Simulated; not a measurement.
# TiNbB8: one candidate of a structure search, part 4 of 4

The task: take a trial cell of TiNbB8 to zero force and stress.

DFT PBE+D3(BJ), scalar-relativistic, plane waves, PAW. Earlier steps stand in the parts before.

### Step 5. Final relaxation

The end of the coarse run is made exact in the group found at a tolerance of 0.06 Å and reduced to its primitive cell.

Input file input.yaml:

```yaml
crystal:
  lattice:
    - [3.0303732311, 0.0, 0.0]
    - [-1.5151866156, 2.6243802011, 0.0]
    - [0.0, 0.0, 10.4824758788]
  atoms:
    - { symbol: Ti, position: [0.3333333333, 0.6666666667, 0.5] }
    - { symbol: Nb, position: [0.0, 0.0, 0.0] }
    - { symbol: B, position: [0.3333333333, 0.6666666667, 0.8516281902] }
    - { symbol: B, position: [0.6666666667, 0.3333333333, 0.8327386563] }
    - { symbol: B, position: [0.3333333333, 0.6666666667, 0.1483718098] }
    - { symbol: B, position: [0.6666666667, 0.3333333333, 0.1672613437] }
    - { symbol: B, position: [0.6666666667, 0.3333333333, 0.3425104463] }
    - { symbol: B, position: [0.0, 0.0, 0.3692250768] }
    - { symbol: B, position: [0.6666666667, 0.3333333333, 0.6574895537] }
    - { symbol: B, position: [0.0, 0.0, 0.6307749232] }
basis:
  ecutwfc: 420
kpoints:
  mp_grid: { grid: [12, 12, 4] }
hamiltonian:
  xc: pbe
  dispersion: d3bj
scf:
  occupations: { method: gaussian, width: 0.1 }
output:
  forces: true
  stress: true
  eigenvalues: true
relax:
  adjacent_minimum: "off"
  f_tol: 0.01
  max_steps: 80
  cell: { stress_tol: 0.05 }
```

The run is started by

```
$ dft run input.yaml --threads 1 --pin off --max-ram 2560MiB --backend cpu --events-out ev --progress --plain --runs-dir out
```

Log:

```text
Warning: RAYON_NUM_THREADS=1 ignored (pool sized by the plan → 1); use --threads N
Engine: dft, x86_64-unknown-linux-gnu
Pseudopotentials: kind: paw
Pseudopotential: Ti, paw, valence charge 12, recommended cutoff 420 eV (normal), Ti.paw
Pseudopotential: Nb, paw, valence charge 13, recommended cutoff 420 eV (normal), Nb.paw
Pseudopotential: B, paw, valence charge 3, recommended cutoff 420 eV (normal), B.paw
Functional definition: PBE
  parameter kappa = 0.804
  parameter beta = 0.06672455060314922
  exchange = pbe_x(kappa = kappa, mu = beta*pi^2/3)
  correlation = pbe_c(beta = beta)
Crystal: 10 atoms, lattice volume = 83.366 Å³
Basis set: ecut = 420 eV, 1583 PW (Γ), exchange–correlation on 48×48×144 points (8 copies of the dense FFT grid, shifted against one another)
Bands: 35, of which v1, the nominal top of the filled ones, is band 25 counted from 1 (24 counted from 0)
Symmetry: 12 space group operations
Space group: P-6m2 (ITA 187), of the structure as read, at distance tolerance 4.4e-5 Å
k-points: 57 of 576 (time reversal used)
Non-local potential: Ti, projectors of the file, l = 0: 3, l = 1: 2, l = 2: 3, l = 3: 1
Non-local potential: Nb, projectors of the file, l = 0: 3, l = 1: 2, l = 2: 2, l = 3: 1
Non-local potential: B, projectors of the file, l = 0: 2, l = 1: 2, l = 2: 1
PAW form: soft (Blöchl's): semilocal exchange-correlation on the pseudo side does not see the compensation charge
PAW one-centre angular grid: Ti, 590 points (default); XC on 64 Gauss nodes
PAW one-centre angular grid: Nb, 590 points (default); XC on 64 Gauss nodes
PAW one-centre angular grid: B, 110 points (default); XC on 64 Gauss nodes
Initial density: superposition of atomic densities (neutral atoms: chi_scale 0, normalization atom), corrected by the library's trained network
Initial wavefunctions: pseudopotential atomic-orbital guess
Functional: x = pbe(κ = 0.804, μ = 0.2195149727645171), c = pbe(β = 0.06672455060314922)
SCF iter   1: F=—  HF=-8304.737319 eV  |F-HF|=—  |Δ(HF+E_count)|=         —  Δρ=7.50e-3  dr2=4.98e-2  ethr=1.77e-3  ⟨swp⟩=5.6  Hψ=8828  notcnv=0  defer=5
preconditioner: auto → Kerker (q_TF=auto, 2.497 Å⁻¹)  [metal: Δε(μ)=0.028 eV  Ē_g=8.539 eV  σ=0.100 eV  W_gap=0.16  n_scr=26 (ndim 8)  ℏωp=23.4 eV  f_vac=0.000  D(μ)=4.78/eV (n_scr^D=52)]
SCF iter   2: F=—  HF=-8304.726054 eV  |F-HF|=—  |Δ(HF+E_count)|=   1.13e-2  Δρ=4.40e-3  dr2=1.91e-2  ethr=1.02e-4  ⟨swp⟩=1.0  Hψ=2451  notcnv=0  defer=20
SCF iter   3: F=—  HF=-8304.719735 eV  |F-HF|=—  |Δ(HF+E_count)|=   6.32e-3  Δρ=5.77e-4  dr2=2.54e-4  ethr=3.89e-5  ⟨swp⟩=2.2  Hψ=2826  notcnv=0  defer=20
SCF iter   4: F=—  HF=-8304.719728 eV  |F-HF|=—  |Δ(HF+E_count)|=   6.84e-6  Δρ=1.32e-4  dr2=1.15e-5  ethr=5.18e-7  ⟨swp⟩=2.6  Hψ=3162  notcnv=0  defer=20
SCF iter   5: F=—  HF=-8304.719754 eV  |F-HF|=—  |Δ(HF+E_count)|=   2.62e-5  Δρ=1.98e-5  dr2=5.91e-7  ethr=2.34e-8  ⟨swp⟩=2.5  Hψ=3124  notcnv=0  defer=20
SCF iter   6: F=—  HF=-8304.719754 eV  |F-HF|=—  |Δ(HF+E_count)|=   1.16e-7  Δρ=5.43e-6  dr2=1.22e-7  ethr=2.04e-10  ⟨swp⟩=8.9  Hψ=8211  notcnv=0
SCF iter   7: F=-8304.719754 eV  HF=-8304.719754 eV  |F-HF|=8.19e-9  |Δ(HF+E_count)|=   4.08e-9  Δρ=1.39e-6  dr2=9.22e-9  ethr=2.04e-10  ⟨swp⟩=3.1  Hψ=5044  notcnv=0
SCF 1 converged in 7 iterations: F = -8304.719754 eV  dr2 = 9.22e-9
relax step   1: F+E_penalty+E_count = -8304.71975439 eV  Δ(F+E_penalty+E_count) = +0.000e0 eV  max|allowed force component| = 7.404e-2 eV/Å  Δτ_max = 0.0000 Å  P = -0.093 GPa  Ω = 83.366 Å³  (7 SCF iters, dr2 threshold 1.00e-7 eV, accepted)
Crystal: 10 atoms, lattice volume = 83.424 Å³
Initial density: handed on by an earlier stage of this run
Initial wavefunctions: those handed on with the density
iter 1 solved again at ethr=1.38e-6 eV; its pass at ethr=3.10e-3 eV (dr2=6.74e-4 eV) is discarded
SCF iter   1: F=—  HF=-8304.720763 eV  |F-HF|=—  |Δ(HF+E_count)|=         —  Δρ=7.43e-4  dr2=6.71e-4  ethr=1.38e-6  ⟨swp⟩=2.0  Hψ=9279  notcnv=0
preconditioner: auto → Kerker (q_TF=auto, 2.497 Å⁻¹)  [metal: Δε(μ)=0.036 eV  Ē_g=8.511 eV  σ=0.100 eV  W_gap=0.20  n_scr=26 (ndim 8)  ℏωp=23.4 eV  f_vac=0.000  D(μ)=4.81/eV (n_scr^D=52)]
SCF iter   2: F=—  HF=-8304.720687 eV  |F-HF|=—  |Δ(HF+E_count)|=   7.54e-5  Δρ=4.03e-4  dr2=2.08e-4  ethr=1.37e-6  ⟨swp⟩=1.0  Hψ=1995  notcnv=0
SCF iter   3: F=—  HF=-8304.720642 eV  |F-HF|=—  |Δ(HF+E_count)|=   4.57e-5  Δρ=4.91e-5  dr2=3.82e-6  ethr=4.24e-7  ⟨swp⟩=2.4  Hψ=2939  notcnv=0
iter 4 did not close the SCF: its close was put off for the readings that it lacked (scf_convergence_deferred on its scf_iter line)
SCF iter   4: F=-8304.720641 eV  HF=-8304.720641 eV  |F-HF|=5.00e-8  |Δ(HF+E_count)|=   5.31e-7  Δρ=1.49e-5  dr2=1.67e-7  ethr=7.79e-9  ⟨swp⟩=2.1  Hψ=2772  notcnv=0
iter 5 did not close the SCF: its close was put off for the readings that it lacked (scf_convergence_deferred on its scf_iter line)
SCF iter   5: F=-8304.720641 eV  HF=-8304.720641 eV  |F-HF|=4.05e-9  |Δ(HF+E_count)|=   2.49e-9  Δρ=2.14e-6  dr2=8.11e-9  ethr=3.41e-10  ⟨swp⟩=2.3  Hψ=2889  notcnv=0
SCF iter   6: F=-8304.720641 eV  HF=-8304.720641 eV  |F-HF|=1.27e-10  |Δ(HF+E_count)|=  4.26e-10  Δρ=4.48e-7  dr2=2.78e-10  ethr=1.65e-11  ⟨swp⟩=1.7  Hψ=5743  notcnv=0
SCF 2 converged in 6 iterations: F = -8304.720641 eV  dr2 = 2.78e-10
relax step   2: F+E_penalty+E_count = -8304.72064111 eV  Δ(F+E_penalty+E_count) = -8.867e-4 eV  max|allowed force component| = 4.505e-2 eV/Å  Δτ_max = 0.0054 Å  P = -0.107 GPa  Ω = 83.424 Å³  energy of the carried Pulay correction = -9.119e-5 eV  (6 SCF iters, dr2 threshold 9.83e-7 eV, accepted)
Crystal: 10 atoms, lattice volume = 83.393 Å³
iter 1 solved again at ethr=2.79e-7 eV; its pass at ethr=3.10e-3 eV (dr2=1.36e-4 eV) is discarded
SCF iter   1: F=—  HF=-8304.720907 eV  |F-HF|=—  |Δ(HF+E_count)|=         —  Δρ=2.22e-4  dr2=1.35e-4  ethr=2.79e-7  ⟨swp⟩=2.2  Hψ=8724  notcnv=0
preconditioner: auto → Kerker (q_TF=auto, 2.497 Å⁻¹)  [metal: Δε(μ)=0.032 eV  Ē_g=8.515 eV  σ=0.100 eV  W_gap=0.18  n_scr=26 (ndim 8)  ℏωp=23.4 eV  f_vac=0.000  D(μ)=4.81/eV (n_scr^D=52)]
SCF iter   2: F=—  HF=-8304.720917 eV  |F-HF|=—  |Δ(HF+E_count)|=   1.00e-5  Δρ=1.24e-4  dr2=5.98e-5  ethr=2.76e-7  ⟨swp⟩=1.0  Hψ=1995  notcnv=0
SCF iter   3: F=—  HF=-8304.720909 eV  |F-HF|=—  |Δ(HF+E_count)|=   8.00e-6  Δρ=1.98e-5  dr2=4.20e-6  ethr=1.22e-7  ⟨swp⟩=1.4  Hψ=2035  notcnv=0
SCF iter   4: F=—  HF=-8304.720909 eV  |F-HF|=—  |Δ(HF+E_count)|=   5.10e-7  Δρ=8.28e-6  dr2=2.77e-7  ethr=8.58e-9  ⟨swp⟩=1.0  Hψ=1995  notcnv=0
iter 5 did not close the SCF: its close was put off for the readings that it lacked (scf_convergence_deferred on its scf_iter line)
SCF iter   5: F=-8304.720909 eV  HF=-8304.720909 eV  |F-HF|=5.03e-9  |Δ(HF+E_count)|=   3.16e-8  Δρ=2.37e-6  dr2=7.90e-9  ethr=5.65e-10  ⟨swp⟩=2.0  Hψ=2281  notcnv=0
SCF iter   6: F=-8304.720909 eV  HF=-8304.720909 eV  |F-HF|=5.84e-10  |Δ(HF+E_count)|=   1.96e-9  Δρ=6.34e-7  dr2=8.47e-10  ethr=1.61e-11  ⟨swp⟩=2.3  Hψ=5688  notcnv=0
SCF 3 converged in 6 iterations: F = -8304.720909 eV  dr2 = 8.47e-10
relax step   3: F+E_penalty+E_count = -8304.72090862 eV  Δ(F+E_penalty+E_count) = -2.675e-4 eV  max|allowed force component| = 1.644e-2 eV/Å  Δτ_max = 0.0021 Å  P = -0.030 GPa  Ω = 83.393 Å³  energy of the carried Pulay correction = -4.309e-5 eV  (6 SCF iters, dr2 threshold 1.88e-7 eV, accepted)
Crystal: 10 atoms, lattice volume = 83.381 Å³
iter 1 solved again at ethr=9.14e-8 eV; its pass at ethr=3.10e-3 eV (dr2=4.48e-5 eV) is discarded
SCF iter   1: F=—  HF=-8304.720968 eV  |F-HF|=—  |Δ(HF+E_count)|=         —  Δρ=1.85e-4  dr2=4.38e-5  ethr=9.14e-8  ⟨swp⟩=1.2  Hψ=7777  notcnv=0
preconditioner: auto → Kerker (q_TF=auto, 2.497 Å⁻¹)  [metal: Δε(μ)=0.031 eV  Ē_g=8.516 eV  σ=0.100 eV  W_gap=0.17  n_scr=26 (ndim 8)  ℏωp=23.4 eV  f_vac=0.000  D(μ)=4.80/eV (n_scr^D=52)]
SCF iter   2: F=—  HF=-8304.720984 eV  |F-HF|=—  |Δ(HF+E_count)|=   1.61e-5  Δρ=1.05e-4  dr2=1.53e-5  ethr=8.93e-8  ⟨swp⟩=1.0  Hψ=1995  notcnv=0
SCF iter   3: F=—  HF=-8304.720981 eV  |F-HF|=—  |Δ(HF+E_count)|=   3.09e-6  Δρ=1.26e-5  dr2=7.46e-7  ethr=3.12e-8  ⟨swp⟩=2.2  Hψ=2773  notcnv=0
SCF iter   4: F=—  HF=-8304.720981 eV  |F-HF|=—  |Δ(HF+E_count)|=   9.58e-8  Δρ=3.90e-6  dr2=1.42e-7  ethr=1.52e-9  ⟨swp⟩=1.0  Hψ=1996  notcnv=0
iter 5 did not close the SCF: its close was put off for the readings that it lacked (scf_convergence_deferred on its scf_iter line)
SCF iter   5: F=-8304.720981 eV  HF=-8304.720981 eV  |F-HF|=4.20e-9  |Δ(HF+E_count)|=   1.29e-8  Δρ=1.11e-6  dr2=4.78e-9  ethr=2.90e-10  ⟨swp⟩=1.0  Hψ=1996  notcnv=0
SCF iter   6: F=-8304.720981 eV  HF=-8304.720981 eV  |F-HF|=8.00e-11  |Δ(HF+E_count)|=  5.24e-10  Δρ=2.41e-7  dr2=1.18e-10  ethr=9.76e-12  ⟨swp⟩=2.2  Hψ=5522  notcnv=0
SCF 4 converged in 6 iterations: F = -8304.720981 eV  dr2 = 1.18e-10
relax step   4: F+E_penalty+E_count = -8304.72098089 eV  Δ(F+E_penalty+E_count) = -7.226e-5 eV  max|allowed force component| = 6.969e-3 eV/Å  Δτ_max = 0.0011 Å  P = +0.018 GPa  Ω = 83.381 Å³  energy of the carried Pulay correction = -2.431e-5 eV  (6 SCF iters, dr2 threshold 1.69e-8 eV, accepted)
Crystal: 10 atoms, lattice volume = 83.384 Å³
iter 1 solved again at ethr=2.74e-8 eV; its pass at ethr=3.10e-3 eV (dr2=1.34e-5 eV) is discarded
SCF iter   1: F=—  HF=-8304.720958 eV  |F-HF|=—  |Δ(HF+E_count)|=         —  Δρ=8.96e-5  dr2=1.34e-5  ethr=2.74e-8  ⟨swp⟩=1.1  Hψ=7765  notcnv=0
preconditioner: auto → Kerker (q_TF=auto, 2.497 Å⁻¹)  [metal: Δε(μ)=0.031 eV  Ē_g=8.516 eV  σ=0.100 eV  W_gap=0.17  n_scr=26 (ndim 8)  ℏωp=23.4 eV  f_vac=0.000  D(μ)=4.81/eV (n_scr^D=52)]
SCF iter   2: F=—  HF=-8304.720980 eV  |F-HF|=—  |Δ(HF+E_count)|=   2.16e-5  Δρ=5.11e-5  dr2=4.73e-6  ethr=2.73e-8  ⟨swp⟩=1.0  Hψ=1995  notcnv=0
SCF iter   3: F=—  HF=-8304.720983 eV  |F-HF|=—  |Δ(HF+E_count)|=   3.77e-6  Δρ=4.59e-6  dr2=2.14e-8  ethr=9.64e-9  ⟨swp⟩=1.9  Hψ=2768  notcnv=0
iter 4 did not close the SCF: its close was put off for the readings that it lacked (scf_convergence_deferred on its scf_iter line)
SCF iter   4: F=-8304.720983 eV  HF=-8304.720983 eV  |F-HF|=9.55e-10  |Δ(HF+E_count)|=   3.23e-9  Δρ=1.27e-6  dr2=2.10e-9  ethr=4.37e-11  ⟨swp⟩=2.3  Hψ=2934  notcnv=0
iter 5 did not close the SCF: its close was put off for the readings that it lacked (scf_convergence_deferred on its scf_iter line)
SCF iter   5: F=-8304.720983 eV  HF=-8304.720983 eV  |F-HF|=2.00e-10  |Δ(HF+E_count)|=  2.66e-10  Δρ=2.86e-7  dr2=2.72e-10  ethr=4.29e-12  ⟨swp⟩=2.0  Hψ=3059  notcnv=0
SCF iter   6: F=-8304.720983 eV  HF=-8304.720983 eV  |F-HF|=4.00e-11  |Δ(HF+E_count)|=  1.27e-11  Δρ=6.51e-8  dr2=4.58e-11  ethr=1.00e-12  ⟨swp⟩=1.4  Hψ=4254  notcnv=0
SCF 5 converged in 6 iterations: F = -8304.720983 eV  dr2 = 4.58e-11
relax step   5: F+E_penalty+E_count = -8304.72098348 eV  Δ(F+E_penalty+E_count) = -2.593e-6 eV  max|allowed force component| = 1.977e-3 eV/Å  Δτ_max = 0.0006 Å  P = +0.010 GPa  Ω = 83.384 Å³  energy of the carried Pulay correction = -2.925e-5 eV  (6 SCF iters, dr2 threshold 8.26e-9 eV, accepted)
Initial wavefunctions: pseudopotential atomic-orbital guess (no wavefunctions were taken with the density)
iter 1 solved again at ethr=2.85e-8 eV; its pass at ethr=3.10e-3 eV (dr2=1.39e-5 eV) is discarded
SCF iter   1: F=—  HF=-8304.720968 eV  |F-HF|=—  |Δ(HF+E_count)|=         —  Δρ=5.76e-6  dr2=3.27e-9  ethr=2.85e-8  ⟨swp⟩=3.0  Hψ=14234  notcnv=0
SCF iter   2: F=—  HF=-8304.720995 eV  |F-HF|=—  |Δ(HF+E_count)|=   2.67e-5  Δρ=3.13e-6  dr2=8.61e-10  ethr=6.68e-12  ⟨swp⟩=2.8  Hψ=3712  notcnv=0
iter 3 did not close the SCF: its close was put off for the readings that it lacked (scf_convergence_deferred on its scf_iter line)
SCF iter   3: F=-8304.720995 eV  HF=-8304.720995 eV  |F-HF|=5.09e-11  |Δ(HF+E_count)|=   5.43e-9  Δρ=3.81e-7  dr2=2.91e-11  ethr=1.76e-12  ⟨swp⟩=2.0  Hψ=2939  notcnv=0
iter 4 did not close the SCF: its close was put off for the readings that it lacked (scf_convergence_deferred on its scf_iter line)
SCF iter   4: F=-8304.720995 eV  HF=-8304.720995 eV  |F-HF|=5.46e-12  |Δ(HF+E_count)|=  6.37e-11  Δρ=1.05e-7  dr2=9.25e-12  ethr=1.00e-12  ⟨swp⟩=1.0  Hψ=1995  notcnv=0
iter 5 did not close the SCF: its close was put off for the readings that it lacked (scf_convergence_deferred on its scf_iter line)
SCF iter   5: F=-8304.720995 eV  HF=-8304.720995 eV  |F-HF|=1.82e-12  |Δ(HF+E_count)|=    0.00e0  Δρ=4.06e-8  dr2=2.56e-12  ethr=1.00e-12  ⟨swp⟩=1.0  Hψ=1995  notcnv=0
iter 6 did not close the SCF: its close was put off for the readings that it lacked (scf_convergence_deferred on its scf_iter line)
SCF iter   6: F=-8304.720995 eV  HF=-8304.720995 eV  |F-HF|=0.00e0  |Δ(HF+E_count)|=    0.00e0  Δρ=1.12e-8  dr2=3.06e-13  ethr=1.00e-12  ⟨swp⟩=1.0  Hψ=1995  notcnv=0
SCF iter   7: F=-8304.720995 eV  HF=-8304.720995 eV  |F-HF|=1.82e-12  |Δ(HF+E_count)|=    0.00e0  Δρ=1.31e-9  dr2=4.67e-15  ethr=1.00e-12  ⟨swp⟩=1.2  Hψ=4393  notcnv=0
SCF 6 converged in 7 iterations: F = -8304.720995 eV  dr2 = 4.67e-15
relax step   6: F+E_penalty+E_count = -8304.72099499 eV  Δ(F+E_penalty+E_count) = -1.151e-5 eV  max|allowed force component| = 1.975e-3 eV/Å  Δτ_max = 0.0000 Å  P = +0.010 GPa  Ω = 83.384 Å³  stress off target by 1.33e-2 GPa  SCF on the basis re-selected at this cell (its energy is not comparable with the rows above)  (7 SCF iters)
basis re-selected at this cell: Δ(F+E_penalty+E_count) = -1.151e-5 eV, ΔP = +0.000 GPa vs the last step (what re-selecting the basis moved, of the pressure what is left beyond the Pulay correction that the steps carried, after the strain that the cell walked since its last selection, with what the two solves' SCF thresholds leave and, on support functions, any second-order correction that the steps lacked; it is no measure of the basis error at this ecutwfc). This SCF's stress stands 1.33e-2 GPa from its target on what of the cell is left free (relax.cell.stress_tol is 5.00e-2 GPa) and its largest allowed force component is 1.97e-3 eV/Å (relax.f_tol is 1.00e-2 eV/Å): within both
SCF converged after 7 iterations
Free energy (F): -8304.720995 eV
Harris-Foulkes:  -8304.720995 eV  (|F-HF|=1.82e-12)
Internal energy: -8304.696963 eV  (E = F + TS)
E sigma→0 (E₀):  -8304.708979 eV
Entropy (-TS):   -0.024032 eV (-2.403 meV/atom)
Fermi energy:    13.715528 eV
--- Per-component energies (eV) ---
  E_band       = -123.546744
  E_kinetic    = 1067.722018
  E_local      = -2081.923575  (includes V_loc(G=0)·N_el)
  E_nonlocal   = 217.639313
  E_hartree    = 810.048640
  E_xc         = -535.617490
  E_vxc        = -647.620759  (∫ρ·V_xc dr)
  E_paw        = -4749.587272  (= ΣΔE_a)
  E_vpaw       = -299.461122  (= ΣTr[D̂ρ^β])
  E_aug_tail   = 0.000099  (compensation charges beyond the density's cutoff)
  E_ewald      = -3029.646220
  E_disp       = -3.332476  (pairwise vdW)
  E_smearing   = -0.024032  (= −TS)
  E_closure    = 0.000000  (closes the sum)
  Σ components = -8304.720995   (vs F -8304.720995, Δ=0.00e0)
--- Forces (eV/Å), atoms counted from 1 ---
  atom   1  Ti    -0.00000000    -0.00000000     0.00000000
  atom   2  Nb     0.00000000     0.00000000     0.00000000
  atom   3  B      0.00000000     0.00000000    -0.00144163
  atom   4  B     -0.00000000    -0.00000000     0.00023573
  atom   5  B      0.00000000     0.00000000     0.00144163
  atom   6  B     -0.00000000    -0.00000000    -0.00023573
  atom   7  B      0.00000000     0.00000000    -0.00021812
  atom   8  B     -0.00000000    -0.00000000    -0.00197494
  atom   9  B      0.00000000     0.00000000     0.00021812
  atom  10  B     -0.00000000    -0.00000000     0.00197494
  max |Σ_I F_I| component: 2.73e-16 eV/Å
--- Stress (GPa, compression-positive) ---
        0.013278      -0.000000       0.000000
       -0.000000       0.013278      -0.000000
        0.000000      -0.000000       0.004794
  P = ⅓ Tr σ = 0.0104 GPa (0.104 kbar)
--- Band table (eV; the first three rows and the last of 57) ---
  k-point 0: bands = ["-43.1635", "-41.5796", "-19.5629", "-19.2788", "-19.2788", "-17.8749", "-17.2783", "-17.2783", "-0.1594", "0.6751", "1.8193", "4.0247", "5.8605", "9.4239", "9.7993", "10.9748", "10.9748", "11.5822", "11.5822", "13.0446", "13.0446", "13.0496", "13.6280", "13.6280", "14.1057", "14.1057", "14.7162", "14.7162", "15.9004", "15.9004", "16.4348", "16.9452", "17.1357", "17.1357", "19.0134"]
  k-point 1: bands = ["-43.1635", "-41.5796", "-19.5629", "-19.2788", "-19.2788", "-17.8749", "-17.2783", "-17.2783", "-0.0826", "0.4638", "2.1552", "3.5902", "6.3700", "8.4561", "10.7255", "10.9881", "10.9881", "11.5428", "11.5428", "12.7473", "13.1596", "13.1596", "13.6324", "13.6324", "14.0871", "14.0871", "14.4860", "14.4860", "16.1547", "16.1547", "16.5518", "16.9028", "17.0685", "17.0685", "19.0506"]
  k-point 2: bands = ["-43.1635", "-41.5796", "-19.5629", "-19.2788", "-19.2788", "-17.8749", "-17.2783", "-17.2783", "0.1145", "0.1677", "2.8039", "2.8719", "7.3114", "7.3963", "11.0028", "11.0028", "11.4420", "11.5039", "11.5039", "12.2552", "13.3060", "13.3060", "13.6299", "13.6299", "14.0559", "14.0559", "14.2804", "14.2804", "16.4189", "16.4189", "16.7303", "16.7937", "16.9532", "16.9532", "19.0990"]
  k-point 56: bands = ["-43.0980", "-41.4460", "-19.5869", "-19.5697", "-19.4637", "-17.9208", "-17.9005", "-17.6598", "4.4868", "4.7636", "5.1177", "5.6324", "5.7390", "5.7727", "6.4017", "6.7717", "7.6848", "7.7030", "8.4860", "8.6047", "10.3928", "10.5852", "11.8940", "12.1286", "13.0370", "13.8059", "14.9302", "15.2816", "16.0176", "16.3166", "18.1774", "18.4265", "18.7157", "18.8444", "20.5812"]
--- Relaxed structure (5 steps of the walk, 5 accepted, 1 SCFs on fresh bases) ---
  F+E_penalty+E_count = -8304.72099499 eV   max|allowed force component| = 1.975e-3 eV/Å   (the final SCF, on the basis selected at the relaxed cell)
  cell:  # Å, volume = 83.3844 Å³
    - [3.02804673812681, 2.8845376917628162e-11, 5.584472312446068e-20]
    - [-1.5140233690883858, 2.62236539905, -2.792236156269105e-20]
    - [1.9317454269347706e-19, 0.0, 10.500963306122111]
  atoms:
    - { symbol: Ti, position: [0.3333333333333333, 0.6666666666666667, 0.5000000000000001] }
    - { symbol: Nb, position: [-1.3877787807814457e-17, -2.2204460492583916e-17, 1.7583095010530844e-20] }
    - { symbol: B, position: [0.3333333333333333, 0.6666666666666667, 0.8519925925303165] }
    - { symbol: B, position: [0.6666666666666667, 0.33333333333333337, 0.8322416842222831] }
    - { symbol: B, position: [0.3333333333333333, 0.6666666666666667, 0.14800740746968372] }
    - { symbol: B, position: [0.6666666666666667, 0.33333333333333337, 0.1677583157777172] }
    - { symbol: B, position: [0.6666666666666667, 0.33333333333333337, 0.34315586124462366] }
    - { symbol: B, position: [-1.3877724102991662e-17, -2.220446049258392e-17, 0.36922607208069846] }
    - { symbol: B, position: [0.6666666666666667, 0.33333333333333337, 0.6568441387553765] }
    - { symbol: B, position: [-1.3877851512637247e-17, -2.2204460492583916e-17, 0.6307739279193018] }
```

Run time: 2.7 min. Hardware: 1 thread of Intel Xeon at 2.50GHz (Skylake/Cascade Lake), shared host; peak memory 0.47 GiB.

The steps of the relaxation:

| step | energy from step 1 (eV/cell) | largest force component (eV/Å) | pressure (GPa) | volume (Å³) |
| --- | --- | --- | --- | --- |
| 1 | 0.0000 | 0.0740 | -0.09 | 83.37 |
| 2 | -0.0009 | 0.0450 | -0.11 | 83.42 |
| 3 | -0.0012 | 0.0164 | -0.03 | 83.39 |
| 4 | -0.0012 | 0.0070 | 0.02 | 83.38 |
| 5 | -0.0012 | 0.0020 | 0.01 | 83.38 |
| 6 | -0.0012 | 0.0020 | 0.01 | 83.38 |

Step 1 is the start. Step 6 repeats the geometry before it on a plane-wave basis chosen anew for that cell, so its energy need not be comparable with the rows above.

|  | before | after | change |
| --- | --- | --- | --- |
| a (Å) | 3.030 | 3.028 | -0.1 % |
| b (Å) | 3.030 | 3.028 | -0.1 % |
| c (Å) | 10.482 | 10.501 | +0.2 % |
| volume (Å³/atom) | 8.34 | 8.34 | 0.0 % |
| shortest distance (Å) | 1.761 | 1.761 | 0.0 % |
| space group (0.01 Å) | P-6m2 | P-6m2 | same |

The run keeps the 12 symmetry operations of the start, so it could not have lowered the symmetry.

### Step 6. Summary of results

This closing draws on all 4 parts. Changes of volume or cell count from the first structure of part 1.

| quantity | value |
| --- | --- |
| symmetry at the end (tolerance 0.05 Å) | space group P-6m2 (No. 187) |
| conventional cell | a = 3.028 Å, b = 3.028 Å, c = 10.501 Å, α = 90.00°, β = 90.00°, γ = 120.00° |
| volume | 8.34 Å³/atom |
| energy over the elements | -0.24 eV/atom |
| gap on the mesh | none (metal) |

The space group P-6m2 (No. 187) is kept, and the volume per atom shrinks by 20.3 % from the first guess. It lies below the elements, which doesn't yet make it stable: competing phases were not computed in this session. No finished test with a distortion of lower symmetry is shown, so the end may be a saddle point. Other magnetic orders were not searched.
